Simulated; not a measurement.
# MoRu3: a closer look at a trial structure

This session takes a relaxed cell of MoRu3 and sets out to get its elastic tensor and repeat the electronic structure at other levels of theory.

Program: an electronic-structure code. Level of theory: DFT PBE, scalar-relativistic, plane waves, PAW, unless a step names another level. These are calculated values, not measurements.

2 further runs of the same task are left out: 1 that didn't finish, 1 set aside as unsound or not needed.

## Step 1: The structure to begin with

It takes space group Pm-3m (No. 221, cubic). The conventional cell has a = 3.850 Å, b = 3.850 Å, c = 3.850 Å, α = 90.00°, β = 90.00°, γ = 90.00°. Mo (site symmetry m-3m) is surrounded by 12 Ru at 2.72 Å. Ru (site symmetry 4/mmm) has 4 Mo at 2.72 Å and 8 Ru at 2.72 Å as nearest neighbours.

As a file:

```xyz
4
Lattice="3.8502 0.0000 0.0000 0.0000 3.8502 0.0000 0.0000 0.0000 3.8502" Properties=species:S:1:pos:R:3 pbc="T T T"
Mo    0.0000    0.0000    0.0000
Ru    0.0000    1.9251    1.9251
Ru    1.9251    0.0000    1.9251
Ru    1.9251    1.9251    0.0000
```

It is the end of an earlier relaxation with the same method, from a database cell with other species swapped in; it is a trial structure. At a tolerance of 0.05 Å it has space group Pm-3m (No. 221); it has 14.27 Å³/atom, an uncorrected energy of +0.00 eV/atom over the elements and, on its mesh, gap none (metal).

## Step 2: Strained cells: the elastic tensor

File input.yaml:

```yaml
crystal:
  lattice:
    - [3.8524397696, 0.0, 0.0]
    - [0.0, 3.8524397696, 0.0]
    - [0.0, 0.0, 3.8524397696]
  atoms:
    - { symbol: Mo, position: [0.0, 0.0, 0.0] }
    - { symbol: Ru, position: [0.0, 0.5, 0.5] }
    - { symbol: Ru, position: [0.5, 0.0, 0.5] }
    - { symbol: Ru, position: [0.5, 0.5, 0.0] }
basis:
  ecutwfc: 420
kpoints:
  mp_grid: { grid: [12, 12, 12] }
hamiltonian:
  xc: pbe
scf:
  occupations: { method: fermi_dirac, width: 0.15 }
output:
  forces: true
  stress: true
  eigenvalues: true
elastic:
  mode: relaxed_ion
  amplitude: 0.005
  stencil: two_point
```

Launch:

```
$ dft run input.yaml --threads 1 --pin off --max-ram 2560MiB --backend cpu --events-out ev --progress --plain --runs-dir out
```

What it wrote, shortened:

```text
Warning: RAYON_NUM_THREADS=1 ignored (pool sized by the plan → 1); use --threads N
band count auto-derived: 41 (N_el = 62.0; filled up to band 31; 38 by the electrons, moments and atoms)
[...]
Pseudopotentials: kind: paw
Pseudopotential: Mo, paw, valence charge 14, recommended cutoff 420 eV (normal), Mo.paw
Pseudopotential: Ru, paw, valence charge 16, recommended cutoff 420 eV (normal), Ru.paw
Functional definition: PBE
[...]
Crystal: 4 atoms, lattice volume = 57.175 Å³
Basis set: ecut = 420 eV, 1141 PW (Γ), exchange–correlation on 54×54×54 points (8 copies of the dense FFT grid, shifted against one another)
Bands: 41, of which v1, the nominal top of the filled ones, is band 31 counted from 1 (30 counted from 0)
Symmetry: 48 space group operations
Space group: Pm-3m (ITA 221), of the structure as read, at distance tolerance 3.9e-5 Å
k-points: 84 of 1728
[...]
SCF iter   1: F=—  HF=-22592.216427 eV  |F-HF|=—  |Δ(HF+E_count)|=         —  Δρ=8.32e-3  dr2=4.31e-2  ethr=1.77e-3  ⟨swp⟩=5.3  Hψ=12178  notcnv=0
[...]
SCF iter   7: F=-22592.214783 eV  HF=-22592.214783 eV  |F-HF|=3.64e-12  |Δ(HF+E_count)|=    0.00e0  Δρ=4.71e-9  dr2=1.27e-14  ethr=1.00e-12  ⟨swp⟩=4.0  Hψ=36852  notcnv=0
[...]
SCF converged after 10 iterations
Free energy (F): -22592.215731 eV
[...]
E sigma→0 (E₀):  -22592.074694 eV
Entropy (-TS):   -0.282075 eV (-70.519 meV/atom)
Fermi energy:    22.270312 eV
[...]
--- Forces (eV/Å), atoms counted from 1 ---
[...]
       223.589    430.760    223.589     -0.000     -0.000     -0.000
       223.589    223.589    430.760     -0.000     -0.000     -0.000
        -0.000     -0.000     -0.000    213.141      0.000      0.000
         0.000      0.000     -0.000     -0.000    213.141     -0.000
         0.000     -0.000     -0.000      0.000      0.000    213.141
  reference stress σ⁰ (GPa):      0.003      0.003      0.003     -0.000      0.000     -0.000
  C* (energy form; C + prestress term) asymmetry max|C*_kj − C*_jk| = 1.137e-13 GPa — a small one proves nothing (zero by symmetry where the batch's group is 432, −43m or m−3m); a large one is finite-difference/SCF noise where every solve meets its electron count
  moduli (Voigt/Reuss/Hill, GPa): K = 292.65/292.65/292.65   G = 169.32/149.78/159.55   E = 405.04   ν = 0.269
  mechanically stable: yes (min eigenvalue of sym C = 207.17 GPa)
  strain η (Voigt 11):  stress-route row diagonal C_11 = 430.76 GPa, energy-path curvature d²(F+E_count+ΔE)/dδ²/Ω₀ = 430.72 GPa
         δ    σ_11 (GPa)             F (eV)   n_scf  n_hpsi   n_pw
    -5.000e-3      -2.1836      -22592.2137950       9  135134   1141   relax 0 steps, max|allowed force component| 7.57e-29 eV/Å
     5.000e-3       2.1240      -22592.2138230       7  118530   1141   relax 0 steps, max|allowed force component| 9.41e-29 eV/Å
  strain η (Voigt 23):  stress-route row diagonal C_44 = 213.14 GPa, energy-path curvature d²(F+E_count+ΔE)/dδ²/Ω₀ = 213.13 GPa
         δ    σ_23 (GPa)             F (eV)   n_scf  n_hpsi   n_pw
    -5.000e-3      -1.0657      -22592.2147827       7  201563   1141   relax 0 steps, max|allowed force component| 4.54e-30 eV/Å
     5.000e-3       1.0657      -22592.2147827       7  163893   1141   relax 0 steps, max|allowed force component| 6.71e-30 eV/Å
```

It took 2.2 min on 1 thread of Arm Neoverse V2, shared host; peak memory 0.77 GiB.

What follows for a polycrystal (Hill averages; density 11.593 g/cm³):

| quantity | value |
| --- | --- |
| bulk modulus B | 292.6 GPa |
| shear modulus G | 159.5 GPa |
| B/G | 1.83 |
| universal anisotropy index | 0.65 |
| sound speeds v_l, v_t | 6603, 3710 m/s |
| Debye temperature Θ | 506 K |

Young's modulus by Cartesian direction:

| direction | E (GPa) |
| --- | --- |
| (1, 0, 0) | 278 |
| (0, 1, 0) | 278 |
| (0, 0, 1) | 278 |
| (1, 1, 0) | 424 |
| (1, 0, 1) | 424 |
| (0, 1, 1) | 424 |
| (1, 1, 1) | 515 |

## Step 3: The same geometry with r2SCAN

File input.yaml:

```yaml
crystal:
  lattice:
    - [3.8501610828, 0.0, 0.0]
    - [0.0, 3.8501610828, 0.0]
    - [0.0, 0.0, 3.8501610828]
  atoms:
    - { symbol: Mo, position: [0.0, 0.0, 0.0] }
    - { symbol: Ru, position: [0.0, 0.5, 0.5] }
    - { symbol: Ru, position: [0.5, 0.0, 0.5] }
    - { symbol: Ru, position: [0.5, 0.5, 0.0] }
basis:
  ecutwfc: 500
kpoints:
  mp_grid: { grid: [12, 12, 12] }
  band_path:
    path:
      - [[0.0, 0.0, 0.0], [0.0, 0.5, 0.0], [0.5, 0.5, 0.0], [0.0, 0.0, 0.0], [0.5, 0.5, 0.5], [0.0, 0.5, 0.0]]
      - [[0.5, 0.5, 0.5], [0.5, 0.5, 0.0]]
    npoints: 14
hamiltonian:
  xc: r2scan
scf:
  occupations: { method: gaussian, width: 0.1 }
  n_extra_bands: 10
output:
  forces: true
  stress: true
  eigenvalues: true
  populations: true
  dos: { projected: true, de: 0.02, nscf_kmesh: { grid: [15, 15, 15] } }
  bader: true
  write_density: true
  write_potential: true
  elf: true
  volumetric_format: npy
```

Launch:

```
$ dft run input.yaml --threads 1 --pin off --max-ram 2560MiB --backend cpu --events-out ev --progress --plain --runs-dir out
```

What it wrote:

```text
Warning: RAYON_NUM_THREADS=1 ignored (pool sized by the plan → 1); use --threads N
scf.n_extra_bands = 10 over 31 filled bands (N_el = 62.0): the run solves 41 bands
Engine: dft, aarch64-unknown-linux-gnu
[... 1 set-up line as earlier in the session ...]
Pseudopotential: Mo, paw, valence charge 14, recommended cutoff 500 eV (meta_gga), Mo.paw
Pseudopotential: Ru, paw, valence charge 16, recommended cutoff 500 eV (meta_gga), Ru.paw
Functional definition: r2SCAN
  parameter k0 = 0.174
  parameter k1 = 0.065
  parameter a1 = 4.9479
  exchange = r2scan_x(k0 = k0, k1 = k1, a1 = a1)
  correlation = r2scan_c
Crystal: 4 atoms, lattice volume = 57.074 Å³
Basis set: ecut = 500 eV, 1419 PW (Γ), exchange–correlation on 120×120×120 points (64 copies of the dense FFT grid, shifted against one another)
Bands: 41, of which v1, the nominal top of the filled ones, is band 31 counted from 1 (30 counted from 0)
[... 2 set-up lines as earlier in the session ...]
k-points: 84 of 1728
Non-local potential: Mo, projectors of the file, l = 0: 3, l = 1: 2, l = 2: 2, l = 3: 1
Non-local potential: Ru, projectors of the file, l = 0: 3, l = 1: 2, l = 2: 2, l = 3: 1
PAW form: soft (Blöchl's): semilocal exchange-correlation on the pseudo side does not see the compensation charge
PAW frozen core: Mo, regenerated for the run's functional (the file was generated under x = pbe(κ = 0.804, μ = 0.2195149727645171), c = pbe(β = 0.06672455060314922))
PAW frozen core: Ru, regenerated for the run's functional (the file was generated under x = pbe(κ = 0.804, μ = 0.2195149727645171), c = pbe(β = 0.06672455060314922))
PAW one-centre angular grid: Mo, 590 points (default); XC on 160 Gauss nodes
PAW one-centre angular grid: Ru, 590 points (default); XC on 160 Gauss nodes
Initial density: superposition of atomic densities (neutral atoms: chi_scale 0, normalization atom), corrected by the library's trained network
Initial wavefunctions: pseudopotential atomic-orbital guess
Functional: x = r2scan, c = r2scan; τ floored in thin density (d = 2e-4 eV/Å³)
SCF iter   1: F=—  HF=-22639.678867 eV  |F-HF|=—  |Δ(HF+E_count)|=         —  Δρ=1.86e-2  dr2=3.30e-1  dr2_τ=5.55e-2  ethr=1.77e-3  ⟨swp⟩=5.5  Hψ=12119  notcnv=0  defer=13
preconditioner: auto → Kerker (q_TF=auto, 2.766 Å⁻¹)  [metal: Δε(μ)=0.024 eV  Ē_g=6.881 eV  σ=0.100 eV  W_gap=0.14  n_scr=18 (ndim 8)  ℏωp=26.9 eV  f_vac=0.000  D(μ)=3.13/eV (n_scr^D=26)]
SCF iter   2: F=—  HF=-22639.670881 eV  |F-HF|=—  |Δ(HF+E_count)|=   7.99e-3  Δρ=9.87e-3  dr2=5.58e-2  dr2_τ=2.83e-2  ethr=5.32e-4  ⟨swp⟩=2.0  Hψ=4692  notcnv=0  defer=182
SCF iter   3: F=—  HF=-22639.669576 eV  |F-HF|=—  |Δ(HF+E_count)|=   1.30e-3  Δρ=4.71e-3  dr2=5.11e-3  dr2_τ=2.96e-4  ethr=8.99e-5  ⟨swp⟩=1.2  Hψ=3349  notcnv=0  defer=182
SCF iter   4: F=—  HF=-22639.670059 eV  |F-HF|=—  |Δ(HF+E_count)|=   4.83e-4  Δρ=9.36e-4  dr2=1.82e-4  dr2_τ=2.02e-5  ethr=8.25e-6  ⟨swp⟩=2.2  Hψ=4861  notcnv=0  defer=182
SCF iter   5: F=—  HF=-22639.670167 eV  |F-HF|=—  |Δ(HF+E_count)|=   1.07e-4  Δρ=1.86e-4  dr2=2.09e-5  dr2_τ=3.26e-6  ethr=2.94e-7  ⟨swp⟩=2.0  Hψ=5378  notcnv=0  defer=182
SCF iter   6: F=—  HF=-22639.670169 eV  |F-HF|=—  |Δ(HF+E_count)|=   2.53e-6  Δρ=6.86e-5  dr2=2.92e-6  dr2_τ=2.00e-7  ethr=3.37e-8  ⟨swp⟩=1.2  Hψ=3348  notcnv=0  defer=181
SCF iter   7: F=-22639.670170 eV  HF=-22639.670170 eV  |F-HF|=4.94e-9  |Δ(HF+E_count)|=   5.79e-7  Δρ=1.31e-5  dr2=8.91e-8  dr2_τ=6.60e-9  ethr=1.61e-10  ⟨swp⟩=11.7  Hψ=23556  notcnv=0
SCF 1 converged in 7 iterations: F = -22639.670170 eV  dr2 = 8.91e-8
NSCF: frozen V_eff on 86 k-points
NSCF: frozen V_eff on 120 k-points
SCF converged after 7 iterations
Free energy (F): -22639.670170 eV
Harris-Foulkes:  -22639.670170 eV  (|F-HF|=4.94e-9)
Internal energy: -22639.654479 eV  (E = F + TS)
E sigma→0 (E₀):  -22639.662324 eV
Entropy (-TS):   -0.015691 eV (-3.923 meV/atom)
Fermi energy:    22.159631 eV
--- Per-component energies (eV) ---
  E_band       = -300.076647
  E_kinetic    = 1980.484691
  E_local      = -4667.826367  (includes V_loc(G=0)·N_el)
  E_nonlocal   = 1170.582067
  E_hartree    = 1514.505400
  E_xc         = -730.558529
  E_vxc        = -1056.264966  (∫ρ·V_xc dr)
  E_paw        = -13653.695925  (= ΣΔE_a)
  E_vpaw       = -829.519877  (= ΣTr[D̂ρ^β])
  E_aug_tail   = 0.000293  (compensation charges beyond the density's cutoff)
  E_vtau       = 73.450185  (kinetic-family band-sum trace: ∫τ·v_τ [+ j·A + Jᵃ·Aᵃ] dr)
  E_ewald      = -8251.992039
  E_core_change = -1.154070  (= ΣΔE_core)
  E_smearing   = -0.015691  (= −TS)
  E_closure    = 0.000000  (closes the sum)
  Σ components = -22639.670170   (vs F -22639.670170, Δ=0.00e0)
--- Forces (eV/Å), atoms counted from 1 ---
  atom   1  Mo    -0.00000000     0.00000000    -0.00000000
  atom   2  Ru     0.00000000    -0.00000000     0.00000000
  atom   3  Ru     0.00000000    -0.00000000     0.00000000
  atom   4  Ru     0.00000000     0.00000000    -0.00000000
  max |Σ_I F_I| component: 2.41e-28 eV/Å
--- Stress (GPa, compression-positive) ---
       -5.508628      -0.000000       0.000000
       -0.000000      -5.508628       0.000000
        0.000000       0.000000      -5.508628
  P = ⅓ Tr σ = -5.5086 GPa (-55.086 kbar)
--- Band table (eV; the first three rows and the last of 84) ---
  k-point 0: bands = ["-52.6777", "-52.5147", "-52.5147", "-40.9854", "-22.1563", "-22.1563", "-22.1563", "-21.7339", "-21.7339", "-21.7339", "-21.4919", "-21.4919", "-21.4919", "-14.2764", "-14.2764", "-14.2764", "14.3214", "15.9369", "15.9369", "16.1048", "16.5060", "16.5060", "16.5060", "19.9891", "19.9891", "19.9891", "22.4572", "22.4572", "23.9657", "24.5263", "24.5263", "24.5263", "25.0334", "25.0334", "25.8369", "25.8369", "25.8369", "26.0956", "26.0956", "26.0956", "35.4320"]
  k-point 1: bands = ["-52.6752", "-52.5172", "-52.5147", "-40.9855", "-22.1494", "-22.1494", "-22.1452", "-21.7360", "-21.7360", "-21.7349", "-21.5034", "-21.4965", "-21.4965", "-14.2813", "-14.2779", "-14.2779", "14.4239", "16.0048", "16.0154", "16.1729", "16.5515", "16.5798", "16.5798", "19.9082", "20.0440", "20.0440", "22.3697", "22.4796", "23.8711", "24.0099", "24.0099", "24.5266", "24.8796", "24.9563", "25.2452", "25.2452", "25.7819", "25.8344", "27.0876", "27.0876", "35.2355"]
  k-point 2: bands = ["-52.6680", "-52.5243", "-52.5146", "-40.9858", "-22.1298", "-22.1298", "-22.1130", "-21.7430", "-21.7430", "-21.7374", "-21.5369", "-21.5089", "-21.5089", "-14.2944", "-14.2820", "-14.2820", "14.7238", "16.1945", "16.2428", "16.3729", "16.6867", "16.7999", "16.7999", "19.6781", "20.2065", "20.2065", "22.1207", "22.5422", "22.9876", "22.9876", "23.5803", "24.3837", "24.5275", "24.7085", "24.7085", "24.7642", "25.0473", "25.8280", "28.3418", "28.3418", "34.8627"]
  k-point 83: bands = ["-52.5678", "-52.5678", "-52.5678", "-40.9842", "-22.3540", "-22.1173", "-22.1173", "-22.1173", "-21.5096", "-21.5096", "-21.5096", "-21.5079", "-21.5079", "-14.2850", "-14.2850", "-14.2850", "16.2771", "16.2771", "16.2771", "16.4059", "19.6550", "19.6550", "19.6550", "19.8881", "19.8881", "19.8881", "20.1479", "20.1479", "23.2643", "23.4392", "23.4392", "23.4392", "24.0211", "24.0211", "24.0211", "24.9773", "24.9773", "24.9773", "25.0912", "25.0912", "32.9275"]
--- Löwdin populations: 4 sites ---
  site symbol       q [e]
     0     Mo     13.8329
     1     Ru     15.9381
     2     Ru     15.9381
     3     Ru     15.9381
  spilling = 0.005689 (of n_electrons = 62.000000)
--- Bader charges: 4 sites ---
  site symbol  charge [e]  shift [e]
     0     Mo      0.8701     0.0004
     1     Ru     -0.2901     0.0001
     2     Ru     -0.2900     0.0001
     3     Ru     -0.2900     0.0001
  estimated error of the sums over rays = 3.7e-4 e
```

Run time: 71 s. Hardware: 1 thread of Arm Neoverse V2, shared host; peak memory 0.57 GiB.

By site:

```
atom  Löwdin electrons  Bader charge (e)  Bader volume (Å³)
 Mo1             13.83             +0.87               12.8
 Ru2             15.94             -0.29               14.8
 Ru3             15.94             -0.29               14.8
 Ru4             15.94             -0.29               14.8
```

The Löwdin counts miss 0.35 of the 62 electrons, which the atomic orbitals do not span, so they are no charges.

bands.tsv at the labelled points (eV, zero at the Fermi level; the bands nearest the Fermi level):

| point | band 28 | band 29 | band 30 | band 31 | band 32 | band 33 | band 34 | band 35 |
| --- | --- | --- | --- | --- | --- | --- | --- | --- |
| Γ | 0.30 | 1.81 | 2.37 | 2.37 | 2.37 | 2.87 | 2.87 | 3.68 |
| X | -0.95 | -0.57 | -0.57 | -0.41 | 0.29 | 0.29 | 0.83 | 0.84 |
| M | -2.45 | -1.11 | -1.10 | -1.10 | -0.26 | -0.08 | 0.41 | 0.83 |
| Γ | 0.30 | 1.81 | 2.37 | 2.37 | 2.37 | 2.87 | 2.87 | 3.68 |
| R | -2.01 | 1.10 | 1.28 | 1.28 | 1.28 | 1.86 | 1.86 | 1.86 |
| X | -0.95 | -0.57 | -0.57 | -0.41 | 0.29 | 0.29 | 0.83 | 0.84 |
| R | -2.01 | 1.10 | 1.28 | 1.28 | 1.28 | 1.86 | 1.86 | 1.86 |
| M | -2.45 | -1.11 | -1.10 | -1.10 | -0.26 | -0.08 | 0.41 | 0.83 |

States per cell in windows of 1 eV, from dos.tsv and pdos.tsv (zero at the Fermi level):

```
from  to  total  Mo 4d  Ru 5s  Ru 4d
  -7  -6   0.44   0.03   0.24   0.06
  -6  -5   4.10   0.73   0.67   2.41
  -5  -4   5.46   0.98   0.34   3.94
  -4  -3   4.27   0.72   0.12   3.32
  -3  -2   5.20   0.83   0.26   3.94
  -2  -1   5.86   1.07   0.23   4.35
  -1   0   4.59   0.68   0.16   3.51
   0   1   3.08   0.85   0.08   2.01
   1   2   4.65   1.63   0.11   2.81
   2   3   4.08   1.56   0.17   2.23
   3   4   1.52   0.44   0.31   0.57
   4   5   0.85   0.09   0.30   0.21
   5   6   0.92   0.12   0.21   0.12
```

Below -7 eV lie 32 or so more states.

Density in a lattice plane of the grid's cell (edges 3.85 and 3.85 Å, at 0.000 of the third edge), which holds Mo and Ru.

Values in e/Å³, 12 rows by 12 columns:
```
 6.18  5.29  2.46  0.56  0.28  0.23  0.22  0.23  0.28  0.56  2.46  5.29
 3.28  2.46  1.08  0.42  0.32  0.31  0.31  0.31  0.32  0.42  1.08  2.46
 0.66  0.56  0.42  0.38  0.47  0.65  0.78  0.65  0.47  0.38  0.42  0.56
 0.27  0.28  0.32  0.47  1.25  3.01  4.10  3.01  1.25  0.47  0.32  0.28
 0.21  0.23  0.31  0.65  3.01  7.04  8.73  7.04  3.01  0.65  0.31  0.23
 0.20  0.22  0.31  0.78  4.10  8.73 10.04  8.73  4.10  0.78  0.31  0.22
 0.21  0.23  0.31  0.65  3.01  7.04  8.73  7.04  3.01  0.65  0.31  0.23
 0.27  0.28  0.32  0.47  1.25  3.01  4.10  3.01  1.25  0.47  0.32  0.28
 0.66  0.56  0.42  0.38  0.47  0.65  0.78  0.65  0.47  0.38  0.42  0.56
 3.28  2.46  1.08  0.42  0.32  0.31  0.31  0.31  0.32  0.42  1.08  2.46
 6.18  5.29  2.46  0.56  0.28  0.23  0.22  0.23  0.28  0.56  2.46  5.29
 6.20  6.18  3.28  0.66  0.27  0.21  0.20  0.21  0.27  0.66  3.28  6.18
```
Columns run along the first of these edges and rows up along the second, over one cell in 12 and 12 even steps from the bottom left corner. Atoms in the plane (fractional): Mo at (0.00, 0.00), Ru at (0.50, 0.50).

ELF in the same plane.

Values, 12 rows by 12 columns:
```
0.59 0.71 0.61 0.20 0.20 0.29 0.30 0.29 0.20 0.20 0.61 0.71
0.66 0.61 0.39 0.21 0.28 0.27 0.23 0.27 0.28 0.21 0.39 0.61
0.23 0.20 0.21 0.30 0.29 0.27 0.28 0.27 0.29 0.30 0.21 0.20
0.16 0.20 0.28 0.29 0.42 0.58 0.61 0.58 0.42 0.29 0.28 0.20
0.27 0.29 0.27 0.27 0.58 0.65 0.52 0.65 0.58 0.27 0.27 0.29
0.30 0.30 0.23 0.28 0.61 0.52 0.14 0.52 0.61 0.28 0.23 0.30
0.27 0.29 0.27 0.27 0.58 0.65 0.52 0.65 0.58 0.27 0.27 0.29
0.16 0.20 0.28 0.29 0.42 0.58 0.61 0.58 0.42 0.29 0.28 0.20
0.23 0.20 0.21 0.30 0.29 0.27 0.28 0.27 0.29 0.30 0.21 0.20
0.66 0.61 0.39 0.21 0.28 0.27 0.23 0.27 0.28 0.21 0.39 0.61
0.59 0.71 0.61 0.20 0.20 0.29 0.30 0.29 0.20 0.20 0.61 0.71
0.22 0.59 0.66 0.23 0.16 0.27 0.30 0.27 0.16 0.23 0.66 0.59
```
Columns run along the first of these edges and rows up along the second, over one cell in 12 and 12 even steps from the bottom left corner. Atoms in the plane (fractional): Mo at (0.00, 0.00), Ru at (0.50, 0.50).

Both are smooth fields of the valence electrons: close to the nuclei they are not physical.

## Step 4: The same system, input altered

File input.yaml:

```yaml
crystal:
  lattice:
    - [3.8501610828, 0.0, 0.0]
    - [0.0, 3.8501610828, 0.0]
    - [0.0, 0.0, 3.8501610828]
  atoms:
    - { symbol: Mo, position: [0.0, 0.0, 0.0] }
    - { symbol: Ru, position: [0.0, 0.5, 0.5] }
    - { symbol: Ru, position: [0.5, 0.0, 0.5] }
    - { symbol: Ru, position: [0.5, 0.5, 0.0] }
basis:
  ecutwfc: 500
kpoints:
  mp_grid: { grid: [12, 12, 12] }
hamiltonian:
  xc: r2scan
scf:
  occupations: { method: gaussian, width: 0.1 }
  max_iter: 50
output:
  forces: true
  eigenvalues: true
  stress: true
total_charge: -4
```

Launch:

```
$ dft run input.yaml --threads 1 --pin off --max-ram 2560MiB --backend cpu --events-out ev --progress --plain --runs-dir out
```

What it wrote, shortened:

```text
Warning: RAYON_NUM_THREADS=1 ignored (pool sized by the plan → 1); use --threads N
[...]
[... 4 set-up lines as earlier in the session ...]
[...]
Crystal: 4 atoms, lattice volume = 57.074 Å³
Basis set: ecut = 500 eV, 1419 PW (Γ), exchange–correlation on 120×120×120 points (64 copies of the dense FFT grid, shifted against one another)
Bands: 40, of which v1, the nominal top of the filled ones, is band 33 counted from 1 (32 counted from 0)
[... 2 set-up lines as earlier in the session ...]
k-points: 84 of 1728
[...]
SCF iter   1: F=—  HF=-22556.934671 eV  |F-HF|=—  |Δ(HF+E_count)|=         —  Δρ=2.47e-1  dr2=4.17e1  dr2_τ=1.38e0  ethr=1.77e-3  ⟨swp⟩=6.1  Hψ=12216  notcnv=0
[...]
SCF iter   9: F=-22547.965600 eV  HF=-22547.965600 eV  |F-HF|=3.11e-8  |Δ(HF+E_count)|=   1.33e-8  Δρ=7.08e-6  dr2=4.54e-8  dr2_τ=6.22e-9  ethr=1.52e-10  ⟨swp⟩=9.7  Hψ=14296  notcnv=0
[...]
SCF converged after 9 iterations
Free energy (F): -22547.965600 eV
[...]
E sigma→0 (E₀):  -22547.952209 eV
Entropy (-TS):   -0.026783 eV (-6.696 meV/atom)
Fermi energy:    23.695274 eV
[...]
--- Forces (eV/Å), atoms counted from 1 ---
  atom   1  Mo     0.00000000    -0.00000000     0.00000000
  atom   2  Ru     0.00000000     0.00000000    -0.00000000
  atom   3  Ru     0.00000000    -0.00000000    -0.00000000
  atom   4  Ru     0.00000000    -0.00000000     0.00000000
[...]
--- Stress (GPa, compression-positive) ---
      -30.625914      -0.000000       0.000000
        0.000000     -30.625914       0.000000
        0.000000       0.000000     -30.625914
  P = ⅓ Tr σ = -30.6259 GPa (-306.259 kbar)
--- Band table (eV; the first three rows and the last of 84) ---
[...]
```

Wall time 29 s (1 thread of Arm Neoverse V2, shared host); peak memory 0.55 GiB.

## Step 5: A look at that input

The run converged and reported no error. It gives a pressure of -31 GPa, far from the sound run.

The suspect setting: total_charge is -4. With this charge the calculation describes a differently charged system.

To undo it: delete total_charge (the default then holds).

| run | ending | energy change | pressure (GPa) | gap (eV) | force (eV/Å) | cycles | time |
| --- | --- | --- | --- | --- | --- | --- | --- |
| step 3 | converged | - | -5.5 | 0.00 | 0.00 | 7 | 71 s |
| altered | converged | not comparable | -30.6 | 0.00 | 0.00 | 9 | 29 s |

After a change of charge the difference of the totals has no physical meaning; the pressure goes from -5.5 to -30.6 GPa. A charged periodic cell is neutralised by a uniform background, so its energy and pressure also depend on the cell's size.

(Continued in part 2 of 2.)
